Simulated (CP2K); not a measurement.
# AM1 run of C2H3ClSn (SMILES Cl[C]1=[CH][SnH2]1)

What is the energy difference between two shapes of C2H3ClSn at AM1? The job is set up through an ASE script.

Program for the calculation: CP2K 2026.2.

1 further run of the same task is left out (it didn't finish).

## 1. The molecule

C2H3ClSn has 7 atoms, charge 0, and is taken as a singlet. SMILES: `Cl[C]1=[CH][SnH2]1`. Geometry: a rough force-field guess.

Bond lengths: Cl1–C2 1.767 Å, C2–C3 1.412 Å, C2–Sn4 2.030 Å, C3–Sn4 1.948 Å, C3–H5 1.116 Å, Sn4–H6 1.769 Å, Sn4–H7 1.724 Å. Some angles: Cl1–C2–C3 144.7°, Cl1–C2–Sn4 149.2°, C3–C2–Sn4 66.1°, C2–C3–Sn4 72.4°, C2–Sn4–C3 41.5°, C2–C3–H5 145.3°, Sn4–C3–H5 142.3°, C2–Sn4–H6 118.2°, C2–Sn4–H7 119.7°, C3–Sn4–H6 106.3°.

## 2. Energy and gradient at AM1

run.py

```python
import numpy as np
from ase import Atoms
from ase.calculators.cp2k import CP2K

atoms = Atoms(['Cl', 'C', 'C', 'Sn', 'H', 'H', 'H'],
              positions=[(-1.200700, -2.573900, 0.530500),
                         (-0.393900, -1.027100, 0.249300),
                         (0.812300, -0.310700, 0.409400),
                         (-0.444900, 0.851800, -0.518600),
                         (1.861700, -0.354200, 0.786500),
                         (-0.783900, 2.194400, 0.581800),
                         (0.210600, 1.151700, -2.084500)])
atoms.set_cell([19.1, 20.8, 18.9])
atoms.center()
cp2k_input = """
&FORCE_EVAL
  METHOD QUICKSTEP
  &DFT
    &QS
      METHOD AM1
      EPS_DEFAULT 1.0E-10
      &SE
        &COULOMB
          CUTOFF [angstrom] 50
          RC_RANGE [angstrom] 0
        &END COULOMB
        &EXCHANGE
          CUTOFF [angstrom] 50
          RC_RANGE [angstrom] 0
        &END EXCHANGE
      &END SE
    &END QS
    &POISSON
      PERIODIC NONE
      POISSON_SOLVER ANALYTIC
    &END POISSON
    &SCF
      SCF_GUESS ATOMIC
      EPS_SCF 1.0E-07
      MAX_SCF 80
      ADDED_MOS 8
      &DIAGONALIZATION
        ALGORITHM STANDARD
      &END DIAGONALIZATION
      &MIXING
        METHOD DIRECT_P_MIXING
        ALPHA 0.4
      &END MIXING
    &END SCF
    &PRINT
      &MOMENTS
        PERIODIC F
        REFERENCE COM
        MAX_MOMENT 1
      &END MOMENTS
      &MO ON
        ENERGIES T
        OCCUPATION_NUMBERS T
        NDIGITS 6
        &EACH
          QS_SCF 0
        &END EACH
        ADD_LAST NUMERIC
      &END MO
      &HIRSHFELD OFF
      &END HIRSHFELD
    &END PRINT
  &END DFT
  &SUBSYS
  &END SUBSYS
&END FORCE_EVAL
"""
calc = CP2K(command="cp2k.psmp -s", label="calc", inp=cp2k_input, basis_set=None, basis_set_file=None, potential_file=None, pseudo_potential=None, xc=None, cutoff=None, max_scf=None, charge=None, uks=False,
            force_eval_method=None, print_level="LOW", poisson_solver=None, stress_tensor=False)
atoms.calc = calc
e = atoms.get_potential_energy()
f = atoms.get_forces()
print(f"energy = {e:.6f} eV")
print("forces (eV/angstrom):")
for s, v in zip(atoms.get_chemical_symbols(), f):
    print(f"{s:2s} {v[0]:10.5f} {v[1]:10.5f} {v[2]:10.5f}")
```

Started as:

```
OMP_NUM_THREADS=1 python run.py
```

What it wrote:

```text
energy = -749.436078 eV
forces (eV/angstrom):
Cl    1.87793    2.87607   -0.36091
C     2.98494   -0.36422    1.12686
C    -1.66179   -3.97378    0.85605
Sn   -0.85836    3.56592   -1.25452
H    -1.43222   -0.78965   -0.13380
H    -0.04550   -1.17452   -1.21742
H    -0.86500   -0.13981    0.98373
```

calc.out:

```text
CP2K| version string:                                       CP2K version 2026.2
 CP2K| Input file name                                                  calc.inp

 GLOBAL| Basis set file name                                           BASIS_SET
 GLOBAL| Potential file name                                           POTENTIAL
 GLOBAL| Coordinate file name                                      __STD_INPUT__
 GLOBAL| Method name                                                        CP2K
 GLOBAL| Project name                                                       calc
 GLOBAL| Run type                                                   ENERGY_FORCE
 GLOBAL| FFT library                                                       FFTW3
 GLOBAL| Diagonalization library                                       ScaLAPACK
 GLOBAL| Global print level                                                  LOW
 GLOBAL| Total number of message passing processes                             1
 GLOBAL| Number of threads for this process                                    1
 GLOBAL| CPU model name           Intel(R) Xeon(R) Platinum 8259CL CPU @ 2.50GHz

 GENERATE|  Preliminary Number of Bonds generated:                             0
 GENERATE|  Achieved consistency in connectivity generation.

[... 3 lines left out ...]
 *** WARNING in qs_kind_types.F:2264 :: Information provided in the input ***
[... 5 lines left out ...]
 *** WARNING in qs_kind_types.F:2264 :: Information provided in the input ***
[... 81 lines left out ...]
  *** SCF run converged in    23 steps ***
[... 9 lines left out ...]
  Heat of formation [kcal/mol]:                               121.27636447543807
[... 14 lines left out ...]
 SE_DIPOLE| Moment [a.u.]           0.16067261      -0.93983009       0.45429291
[... 1 line left out ...]
 SE_DIPOLE| Derivative [a.u.]       0.00000000       0.00000000       0.00000000
[... 27 lines left out ...]
 -------------------------------------------------------------------------------
```

Wall time 2.5 s (1 thread of Intel Xeon Platinum 8259CL at 2.50GHz (Skylake/Cascade Lake), shared host); peak memory 0.19 GiB.

## 3. The distorted shape at the same level

job.py

```python
import numpy as np
from ase import Atoms
from ase.calculators.cp2k import CP2K

atoms = Atoms(['Cl', 'C', 'C', 'Sn', 'H', 'H', 'H'],
              positions=[(-1.212074, -2.586861, 0.504587),
                         (-0.367117, -1.048490, 0.231751),
                         (0.802184, -0.312628, 0.396996),
                         (-0.433271, 0.871170, -0.540379),
                         (1.827928, -0.376023, 0.805478),
                         (-0.804867, 2.218818, 0.642195),
                         (0.223638, 1.124370, -2.066838)])
atoms.set_cell([19.0, 20.8, 18.9])
atoms.center()
cp2k_input = """
&FORCE_EVAL
  METHOD QS
  &DFT
    &QS
      METHOD AM1
      EPS_DEFAULT 1.0E-10
      &SE
        &COULOMB
          CUTOFF [angstrom] 50
          RC_RANGE [angstrom] 0
        &END COULOMB
        &EXCHANGE
          CUTOFF [angstrom] 50
          RC_RANGE [angstrom] 0
        &END EXCHANGE
      &END SE
    &END QS
    &POISSON
      PERIODIC NONE
      POISSON_SOLVER ANALYTIC
    &END POISSON
    &SCF
      SCF_GUESS ATOMIC
      EPS_SCF 1.0E-07
      MAX_SCF 80
      ADDED_MOS 8
      &DIAGONALIZATION
        ALGORITHM STANDARD
      &END DIAGONALIZATION
      &MIXING
        METHOD DIRECT_P_MIXING
        ALPHA 0.4
      &END MIXING
    &END SCF
    &PRINT
      &MOMENTS
        PERIODIC F
        REFERENCE COM
        MAX_MOMENT 1
      &END MOMENTS
      &MO ON
        ENERGIES T
        OCCUPATION_NUMBERS T
        NDIGITS 6
        &EACH
          QS_SCF 0
        &END EACH
        ADD_LAST NUMERIC
      &END MO
      &HIRSHFELD OFF
      &END HIRSHFELD
    &END PRINT
  &END DFT
  &SUBSYS
  &END SUBSYS
&END FORCE_EVAL
"""
calc = CP2K(command="cp2k.psmp -s", label="job", inp=cp2k_input, basis_set=None, basis_set_file=None, potential_file=None, pseudo_potential=None, xc=None, cutoff=None, max_scf=None, charge=None, uks=False,
            force_eval_method=None, print_level="LOW", poisson_solver=None, stress_tensor=False)
atoms.calc = calc
print("E / eV:", round(atoms.get_potential_energy(), 6))
forces = atoms.get_forces()
print(np.array2string(forces, precision=5, suppress_small=True))
print("largest force / (eV/A): %.4f" % np.linalg.norm(forces, axis=1).max())
```

Started as:

```
OMP_NUM_THREADS=1 python job.py
```

What it wrote:

```text
E / eV: -749.464383
[[ 2.06591  2.97934 -0.36301]
 [ 1.89946 -0.20162  0.82012]
 [-1.19082 -3.93234  1.02494]
 [-1.1508   3.22929 -0.38841]
 [-1.03907 -0.65    -0.11567]
 [ 0.11983 -1.45448 -1.58351]
 [-0.70452  0.02981  0.60554]]
largest force / (eV/A): 4.2346
```

job.out:

```text
CP2K| version string:                                       CP2K version 2026.2
 CP2K| Input file name                                                   job.inp

 GLOBAL| Basis set file name                                           BASIS_SET
 GLOBAL| Potential file name                                           POTENTIAL
 GLOBAL| Coordinate file name                                      __STD_INPUT__
 GLOBAL| Method name                                                        CP2K
 GLOBAL| Project name                                                        job
 GLOBAL| Run type                                                   ENERGY_FORCE
 GLOBAL| FFT library                                                       FFTW3
 GLOBAL| Diagonalization library                                       ScaLAPACK
 GLOBAL| Global print level                                                  LOW
 GLOBAL| Total number of message passing processes                             1
 GLOBAL| Number of threads for this process                                    1
 GLOBAL| CPU model name           Intel(R) Xeon(R) Platinum 8259CL CPU @ 2.50GHz

 GENERATE|  Preliminary Number of Bonds generated:                             0
 GENERATE|  Achieved consistency in connectivity generation.

[... 3 lines left out ...]
 *** WARNING in qs_kind_types.F:2264 :: Information provided in the input ***
[... 5 lines left out ...]
 *** WARNING in qs_kind_types.F:2264 :: Information provided in the input ***
[... 81 lines left out ...]
  *** SCF run converged in    23 steps ***
[... 9 lines left out ...]
  Heat of formation [kcal/mol]:                               120.62365026903510
[... 14 lines left out ...]
 SE_DIPOLE| Moment [a.u.]           0.14808144      -0.98026384       0.43446941
[... 1 line left out ...]
 SE_DIPOLE| Derivative [a.u.]       0.00000000       0.00000000       0.00000000
[... 27 lines left out ...]
 -------------------------------------------------------------------------------
```

It took 2.1 s on 1 thread of Intel Xeon Platinum 8259CL at 2.50GHz (Skylake/Cascade Lake), shared host; peak memory 0.19 GiB.

## 4. What came out

Level: AM1.

| quantity | value |
| --- | --- |
| first shape: total energy | -27.54127 Eh |
| first shape: dipole moment | 2.68 D |
| first shape: HOMO energy | -9.45 eV |
| first shape: LUMO energy | -1.33 eV |
| first shape: HOMO–LUMO gap | 8.12 eV |
| first shape: heat of formation | 121.3 kcal/mol |
| distorted shape: total energy | -27.54231 Eh |
| distorted shape: dipole moment | 2.75 D |
| distorted shape: HOMO energy | -9.48 eV |
| distorted shape: LUMO energy | -1.38 eV |
| distorted shape: HOMO–LUMO gap | 8.10 eV |
| distorted shape: heat of formation | 120.6 kcal/mol |
| energy change with the atoms displaced | -0.028 eV |

In words: With the atoms displaced the energy falls by 0.03 eV (2.7 kJ/mol). The first shape isn't relaxed at this level, so the change isn't measured from a minimum.
